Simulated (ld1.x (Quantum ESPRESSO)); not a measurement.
# Pseudopotential generation for Pm: PAW, PBE, part 2 of 2

Aim: build the potential from the settings below, then test how well it stands in for the atom: other configurations, scattering, ghost states and the plane-wave cutoff that it needs.

ld1.x (Quantum ESPRESSO) 7.5; PBE, scalar-relativistic. Earlier steps stand in the parts before.

## (3) Testing the new file in other configurations

The input, Pm.test.in:

```
 &input
   title='Pm', zed=61., rel=1, dft='PBE', iswitch=2,
   config='[Xe] 4f5 5d0 6s2 6p0'
 /
 &test
   file_pseudo='Pm.UPF', nconf=8,
   configts(1)='4d10 4f5 5s2 5p6 5d0 6s2 6p0',
   configts(2)='4d10 4f5 5s2 5p6 5d0 6s1 6p0',
   configts(3)='4d10 4f5 5s2 5p6 5d0 6s0 6p0',
   configts(4)='4d10 4f4 5s2 5p6 5d0 6s0 6p0',
   configts(5)='4d10 4f5 5s2 5p6 5d1 6s1 6p0',
   configts(6)='4d10 4f5 5s2 5p6 5d0 6s1 6p1',
   configts(7)='4d10 4f5 5s2 5p6 5d1 6s0 6p0',
   configts(8)='4d10 4f6 5s2 5p6 5d0 6s0 6p0'
 /
```

On the command line:

```console
$ ld1.x < Pm.test.in > Pm.test.out
```

Pm.test.out, the pseudopotential blocks, each with the warnings that came before it:

```text
     ---------------------- Testing the pseudopotential ----------------------

     Pm
     scalar relativistic calculation

     atomic number is 61.00   valence charge is 25.00
     dft =SLA  PW   PBX  PBC   lsd =0 sic =0 latt =0  beta=0.20 tr2=1.0E-14
     mesh =1259 r(mesh) = 100.89962 xmin = -7.00 dx = 0.01250

     n l     nl             e AE (Ry)        e PS (Ry)    De AE-PS (Ry)
     3 2     4D   1(10.00)       -9.02252       -9.02266        0.00014
     4 3     4F   1( 5.00)       -0.15819       -0.15829        0.00010
     1 0     5S   1( 2.00)       -3.07751       -3.07757        0.00005
     2 1     5P   1( 6.00)       -1.66629       -1.66635        0.00006
     4 2     5D   1( 0.00)       -0.13249       -0.13248       -0.00001
     2 0     6S   1( 2.00)       -0.26032       -0.26035        0.00003
     3 1     6P   1( 0.00)       -0.08965       -0.08968        0.00002

     eps = 5.5E-15  iter = 15

     Etot =  -20041.139296 Ry,  -10020.569648 Ha, -272673.591103 eV
     Etotps =  -973.780116 Ry,    -486.890058 Ha,  -13248.953421 eV

     Ekin =     860.506326 Ry,     430.253163 Ha,   11707.784999 eV
     Encl =   -1859.609557 Ry,    -929.804778 Ha,  -25301.276957 eV
     Ehrt =     482.577225 Ry,     241.288612 Ha,    6565.797631 eV
     Ecxc =    -457.254110 Ry,    -228.627055 Ha,   -6221.259094 eV
     (Ecc =     -47.904071 Ry,     -23.952036 Ha,    -651.768093 eV)

     ---------------------- End of pseudopotential test ----------------------

     ---------------------- Testing the pseudopotential ----------------------

     Pm
     scalar relativistic calculation

     atomic number is 61.00   valence charge is 25.00
     dft =SLA  PW   PBX  PBC   lsd =0 sic =0 latt =0  beta=0.20 tr2=1.0E-14
     mesh =1259 r(mesh) = 100.89962 xmin = -7.00 dx = 0.01250

     n l     nl             e AE (Ry)        e PS (Ry)    De AE-PS (Ry)
     3 2     4D   1(10.00)       -9.46285       -9.45838       -0.00447
     4 3     4F   1( 5.00)       -0.59916       -0.59371       -0.00545  !
     1 0     5S   1( 2.00)       -3.52342       -3.52470        0.00127
     2 1     5P   1( 6.00)       -2.11112       -2.10908       -0.00204
     4 2     5D   1( 0.00)       -0.53395       -0.53319       -0.00076
     2 0     6S   1( 1.00)       -0.61079       -0.61109        0.00030
     3 1     6P   1( 0.00)       -0.38764       -0.38835        0.00071

     eps = 2.3E-15  iter = 19

     Etot =  -20040.707645 Ry,  -10020.353822 Ha, -272667.718180 eV
     Etotps =  -973.348151 Ry,    -486.674076 Ha,  -13243.076245 eV
     dEtot_ae =       0.431652 Ry
     dEtot_ps =       0.431965 Ry,   Delta E=      -0.000313 Ry

     Ekin =     860.147839 Ry,     430.073919 Ha,   11702.907538 eV
     Encl =   -1848.389964 Ry,    -924.194982 Ha,  -25148.626625 eV
     Ehrt =     471.887148 Ry,     235.943574 Ha,    6420.351724 eV
     Ecxc =    -456.993174 Ry,    -228.496587 Ha,   -6217.708882 eV
     (Ecc =     -47.904071 Ry,     -23.952036 Ha,    -651.768093 eV)

     ---------------------- End of pseudopotential test ----------------------

     ---------------------- Testing the pseudopotential ----------------------

     Pm
     scalar relativistic calculation

     atomic number is 61.00   valence charge is 25.00
     dft =SLA  PW   PBX  PBC   lsd =0 sic =0 latt =0  beta=0.20 tr2=1.0E-14
     mesh =1259 r(mesh) = 100.89962 xmin = -7.00 dx = 0.01250

     n l     nl             e AE (Ry)        e PS (Ry)    De AE-PS (Ry)
     3 2     4D   1(10.00)       -9.98083       -9.96944       -0.01139  !
     4 3     4F   1( 5.00)       -1.11651       -1.10345       -0.01306  !
     1 0     5S   1( 2.00)       -4.04600       -4.04784        0.00184
     2 1     5P   1( 6.00)       -2.62929       -2.62411       -0.00517  !
     4 2     5D   1( 0.00)       -0.99993       -0.99776       -0.00217
     2 0     6S   1( 0.00)       -0.99884       -0.99968        0.00084
     3 1     6P   1( 0.00)       -0.71435       -0.71694        0.00259

     eps = 3.4E-15  iter = 21

     Etot =  -20039.903542 Ry,  -10019.951771 Ha, -272656.777802 eV
     Etotps =  -972.543299 Ry,    -486.271650 Ha,  -13232.125679 eV
     dEtot_ae =       1.235755 Ry
     dEtot_ps =       1.236816 Ry,   Delta E=      -0.001061 Ry

     Ekin =     859.533368 Ry,     429.766684 Ha,   11694.547238 eV
     Encl =   -1835.173379 Ry,    -917.586689 Ha,  -24968.805820 eV
     Ehrt =     459.820928 Ry,     229.910464 Ha,    6256.182444 eV
     Ecxc =    -456.724217 Ry,    -228.362109 Ha,   -6214.049541 eV
     (Ecc =     -47.904071 Ry,     -23.952036 Ha,    -651.768093 eV)

     ---------------------- End of pseudopotential test ----------------------

     Warning: n=4, l=3 expected 0 nodes, found 1
     ---------------------- Testing the pseudopotential ----------------------

     Pm
     scalar relativistic calculation

     atomic number is 61.00   valence charge is 25.00
     dft =SLA  PW   PBX  PBC   lsd =0 sic =0 latt =0  beta=0.20 tr2=1.0E-14
     mesh =1259 r(mesh) = 100.89962 xmin = -7.00 dx = 0.01250

     n l     nl             e AE (Ry)        e PS (Ry)    De AE-PS (Ry)
     3 2     4D   1(10.00)      -11.28957      -11.45636        0.16679  !
     4 3     4F   1( 4.00)       -2.32653       -2.53276        0.20623  !
     1 0     5S   1( 2.00)       -5.09144       -5.06756       -0.02388  !
     2 1     5P   1( 6.00)       -3.60435       -3.67004        0.06569  !
     4 2     5D   1( 0.00)       -1.78589       -1.83130        0.04541  !
     2 0     6S   1( 0.00)       -1.59068       -1.58123       -0.00945  !
     3 1     6P   1( 0.00)       -1.22427       -1.17564       -0.04863  !

     eps = 7.8E-15  iter = 33

     Etot =  -20038.198647 Ry,  -10019.099323 Ha, -272633.581524 eV
     Etotps =  -970.764928 Ry,    -485.382464 Ha,  -13207.929708 eV
     dEtot_ae =       2.940650 Ry
     dEtot_ps =       3.015187 Ry,   Delta E=      -0.074538 Ry

     Ekin =     861.473787 Ry,     430.736893 Ha,   11720.947979 eV
     Encl =   -1806.830141 Ry,    -903.415070 Ha,  -24583.176420 eV
     Ehrt =     429.805262 Ry,     214.902631 Ha,    5847.798500 eV
     Ecxc =    -455.213837 Ry,    -227.606918 Ha,   -6193.499767 eV
     (Ecc =     -47.904071 Ry,     -23.952036 Ha,    -651.768093 eV)

     ---------------------- End of pseudopotential test ----------------------

     ---------------------- Testing the pseudopotential ----------------------

     Pm
     scalar relativistic calculation

     atomic number is 61.00   valence charge is 25.00
     dft =SLA  PW   PBX  PBC   lsd =0 sic =0 latt =0  beta=0.20 tr2=1.0E-14
     mesh =1259 r(mesh) = 100.89962 xmin = -7.00 dx = 0.01250

     n l     nl             e AE (Ry)        e PS (Ry)    De AE-PS (Ry)
     3 2     4D   1(10.00)       -8.94715       -8.94174       -0.00541  !
     4 3     4F   1( 5.00)       -0.08121       -0.07308       -0.00813  !
     1 0     5S   1( 2.00)       -2.99314       -2.99859        0.00546  !
     2 1     5P   1( 6.00)       -1.58756       -1.58589       -0.00167
     4 2     5D   1( 1.00)       -0.08851       -0.08856        0.00006
     2 0     6S   1( 1.00)       -0.23184       -0.23293        0.00109
     3 1     6P   1( 0.00)       -0.07681       -0.07777        0.00096

     eps = 4.8E-15  iter = 21

     Etot =  -20041.002962 Ry,  -10020.501481 Ha, -272671.736179 eV
     Etotps =  -973.642998 Ry,    -486.821499 Ha,  -13247.087837 eV
     dEtot_ae =       0.136334 Ry
     dEtot_ps =       0.137118 Ry,   Delta E=      -0.000784 Ry

     Ekin =     860.363205 Ry,     430.181602 Ha,   11705.837738 eV
     Encl =   -1861.213043 Ry,    -930.606522 Ha,  -25323.093506 eV
     Ehrt =     484.551391 Ry,     242.275695 Ha,    6592.657527 eV
     Ecxc =    -457.344550 Ry,    -228.672275 Ha,   -6222.489596 eV
     (Ecc =     -47.904071 Ry,     -23.952036 Ha,    -651.768093 eV)

     ---------------------- End of pseudopotential test ----------------------

     ---------------------- Testing the pseudopotential ----------------------

     Pm
     scalar relativistic calculation

     atomic number is 61.00   valence charge is 25.00
     dft =SLA  PW   PBX  PBC   lsd =0 sic =0 latt =0  beta=0.20 tr2=1.0E-14
     mesh =1259 r(mesh) = 100.89962 xmin = -7.00 dx = 0.01250

     n l     nl             e AE (Ry)        e PS (Ry)    De AE-PS (Ry)
     3 2     4D   1(10.00)       -9.11229       -9.11416        0.00187
     4 3     4F   1( 5.00)       -0.24844       -0.25165        0.00322
     1 0     5S   1( 2.00)       -3.17138       -3.17024       -0.00113
     2 1     5P   1( 6.00)       -1.75910       -1.76023        0.00113
     4 2     5D   1( 0.00)       -0.20158       -0.20208        0.00050
     2 0     6S   1( 1.00)       -0.31078       -0.31081        0.00002
     3 1     6P   1( 1.00)       -0.13099       -0.13089       -0.00010

     eps = 8.8E-15  iter = 26

     Etot =  -20040.964074 Ry,  -10020.482037 Ha, -272671.207083 eV
     Etotps =  -973.604778 Ry,    -486.802389 Ha,  -13246.567835 eV
     dEtot_ae =       0.175222 Ry
     dEtot_ps =       0.175337 Ry,   Delta E=      -0.000115 Ry

     Ekin =     860.684397 Ry,     430.342198 Ha,   11710.207780 eV
     Encl =   -1857.422505 Ry,    -928.711253 Ha,  -25271.520604 eV
     Ehrt =     480.325908 Ry,     240.162954 Ha,    6535.166908 eV
     Ecxc =    -457.192578 Ry,    -228.596289 Ha,   -6220.421919 eV
     (Ecc =     -47.904071 Ry,     -23.952036 Ha,    -651.768093 eV)

     ---------------------- End of pseudopotential test ----------------------

     ---------------------- Testing the pseudopotential ----------------------

     Pm
     scalar relativistic calculation

     atomic number is 61.00   valence charge is 25.00
     dft =SLA  PW   PBX  PBC   lsd =0 sic =0 latt =0  beta=0.20 tr2=1.0E-14
     mesh =1259 r(mesh) = 100.89962 xmin = -7.00 dx = 0.01250

     n l     nl             e AE (Ry)        e PS (Ry)    De AE-PS (Ry)
     3 2     4D   1(10.00)       -9.33583       -9.32301       -0.01282  !
     4 3     4F   1( 5.00)       -0.47134       -0.45417       -0.01717  !
     1 0     5S   1( 2.00)       -3.38825       -3.39650        0.00825  !
     2 1     5P   1( 6.00)       -1.98429       -1.97982       -0.00447
     4 2     5D   1( 1.00)       -0.44736       -0.44674       -0.00062
     2 0     6S   1( 0.00)       -0.55164       -0.55381        0.00217
     3 1     6P   1( 0.00)       -0.34411       -0.34748        0.00338

     eps = 1.1E-15  iter = 24

     Etot =  -20040.616796 Ry,  -10020.308398 Ha, -272666.482122 eV
     Etotps =  -973.255095 Ry,    -486.627547 Ha,  -13241.810149 eV
     dEtot_ae =       0.522500 Ry
     dEtot_ps =       0.525021 Ry,   Delta E=      -0.002520 Ry

     Ekin =     860.045874 Ry,     430.022937 Ha,   11701.520230 eV
     Encl =   -1851.243620 Ry,    -925.621810 Ha,  -25187.452585 eV
     Ehrt =     475.108484 Ry,     237.554242 Ha,    6464.180233 eV
     Ecxc =    -457.165833 Ry,    -228.582916 Ha,   -6220.058028 eV
     (Ecc =     -47.904071 Ry,     -23.952036 Ha,    -651.768093 eV)

     ---------------------- End of pseudopotential test ----------------------

     ---------------------- Testing the pseudopotential ----------------------

     Pm
     scalar relativistic calculation

     atomic number is 61.00   valence charge is 25.00
     dft =SLA  PW   PBX  PBC   lsd =0 sic =0 latt =0  beta=0.20 tr2=1.0E-14
     mesh =1259 r(mesh) = 100.89962 xmin = -7.00 dx = 0.01250

     n l     nl             e AE (Ry)        e PS (Ry)    De AE-PS (Ry)
     3 2     4D   1(10.00)       -9.02810       -9.03512        0.00702  !
     4 3     4F   1( 6.00)       -0.23252       -0.21879       -0.01373  !
     1 0     5S   1( 2.00)       -3.22336       -3.28391        0.06055  !
     2 1     5P   1( 6.00)       -1.85144       -1.86429        0.01285  !
     4 2     5D   1( 0.00)       -0.39225       -0.40650        0.01425  !
     2 0     6S   1( 0.00)       -0.52305       -0.54053        0.01749  !
     3 1     6P   1( 0.00)       -0.32756       -0.34742        0.01986  !

     eps = 1.4E-15  iter = 35

     Etot =  -20040.539892 Ry,  -10020.269946 Ha, -272665.435788 eV
     Etotps =  -973.147980 Ry,    -486.573990 Ha,  -13240.352782 eV
     dEtot_ae =       0.599405 Ry
     dEtot_ps =       0.632135 Ry,   Delta E=      -0.032731 Ry

     Ekin =     859.236072 Ry,     429.618036 Ha,   11690.502321 eV
     Encl =   -1855.153235 Ry,    -927.576618 Ha,  -25240.645613 eV
     Ehrt =     480.302723 Ry,     240.151362 Ha,    6534.851462 eV
     Ecxc =    -457.533541 Ry,    -228.766770 Ha,   -6225.060952 eV
     (Ecc =     -47.904071 Ry,     -23.952036 Ha,    -651.768093 eV)

     ---------------------- End of pseudopotential test ----------------------
```

Energies count from the reference configuration 4d10 4f5 5s2 5p6 5d0 6s2 6p0; the error is all-electron less pseudo. A star marks tests that logged a warning.

```csv
valence configuration,charge,ΔE all-electron (eV),error AE − PS (meV)
4d10 4f5 5s2 5p6 5d0 6s1 6p0,+1,5.873,-4.3
4d10 4f5 5s2 5p6 5d0 6s0 6p0,+2,16.813,-14
4d10 4f4 5s2 5p6 5d0 6s0 6p0 *,+3,40.010,-1014
4d10 4f5 5s2 5p6 5d1 6s1 6p0,0,1.855,-11
4d10 4f5 5s2 5p6 5d0 6s1 6p1,0,2.384,-1.6
4d10 4f5 5s2 5p6 5d1 6s0 6p0,+1,7.109,-34
4d10 4f6 5s2 5p6 5d0 6s0 6p0,+1,8.155,-445
```

## (4) Scattering by logarithmic derivatives

Taken from the files of the generation run. The phase is arctan(r·u′/u) with u = r·R, unwrapped, with energies in Ry. A pole is an energy at which the radial function vanishes at the test radius. The pseudo phase is shifted by a multiple of π to meet the all-electron one at the reference energy. Levels narrower than the energy grid can be missing from the poles. Left out: s, p, d, where the overlap operator is not positive , so their phases aren't trusted. The last column is the largest difference on the grid between −1 and +1 Ry.

```tsv
channel	radius (bohr)	reference (Ry)	poles AE	poles PS	window around the reference with phases within 0.05 rad (Ry)	largest difference near zero (rad)
f	2.74	-0.16	-0.08, 4.11	-0.08, 4.08	the whole range	0.003
```

Phases (rad) along the scan:

| E (Ry) | f AE | f PS |
| --- | --- | --- |
| -11.00 | 1.464 | 1.464 |
| -10.52 | 1.462 | 1.462 |
| -10.04 | 1.459 | 1.459 |
| -9.56 | 1.457 | 1.457 |
| -9.08 | 1.454 | 1.454 |
| -8.60 | 1.451 | 1.451 |
| -8.12 | 1.448 | 1.448 |
| -7.64 | 1.444 | 1.444 |
| -7.16 | 1.440 | 1.440 |
| -6.68 | 1.436 | 1.436 |
| -6.20 | 1.431 | 1.431 |
| -5.72 | 1.426 | 1.426 |
| -5.24 | 1.421 | 1.421 |
| -4.76 | 1.414 | 1.414 |
| -4.28 | 1.407 | 1.407 |
| -3.80 | 1.398 | 1.398 |
| -3.32 | 1.388 | 1.388 |
| -2.84 | 1.375 | 1.375 |
| -2.36 | 1.360 | 1.360 |
| -1.88 | 1.341 | 1.341 |
| -1.40 | 1.313 | 1.313 |
| -0.92 | 1.268 | 1.268 |
| -0.44 | 1.133 | 1.133 |
| 0.04 | -1.744 | -1.744 |
| 0.52 | -1.929 | -1.930 |
| 1.00 | -2.106 | -2.106 |
| 1.48 | -2.516 | -2.516 |
| 1.96 | -3.559 | -3.559 |
| 2.44 | -4.257 | -4.257 |
| 2.92 | -4.499 | -4.500 |
| 3.40 | -4.614 | -4.615 |
| 3.88 | -4.685 | -4.687 |
| 4.36 | -4.739 | -4.743 |
| 4.84 | -4.788 | -4.796 |

## (5) Cutoff and ghost test in a Bessel basis

This step uses the generator's waves and projectors in a separate script. Basis: spherical Bessel functions vanishing at 20 bohr, q² up to the cutoff; potential fixed at the reference.

No cutoffs are read. The overlap operator is not positive in s, p, d (lowest eigenvalue -1.001), so the test is not defined there. The ghost test is not conclusive.

## (6) Outcome

What follows sums up all 2 parts.

| quantity | value |
| --- | --- |
| cutoffs | not determined |
| bound ghosts | not determined |
| largest test error (AE − PS) | -1014 meV, for 4d10 4f4 5s2 5p6 5d0 6s0 6p0 (this test logged a warning) |
| largest phase difference near zero energy, channels read | 0.003 rad |
| lowest eigenvalue of the overlap (Bessel basis) | -1.001 (d) |

**Reading.** The overlap operator is not positive definite in s, p, d, so a plane-wave run would break down once the basis is large enough. By total energies transferability is poor: the largest error is 1014 meV on 40.0 eV, for 4d10 4f4 5s2 5p6 5d0 6s0 6p0. No cutoffs are read. Ghosts could not be judged. Near zero energy the phases of the channels with partial waves that could be evaluated agree within 0.003 rad. All of this concerns the isolated atom, not yet a solid.

Time and hardware: the run behind this took 3.5 s on one thread of Arm Neoverse V1. The machine was shared, so the time is rough.
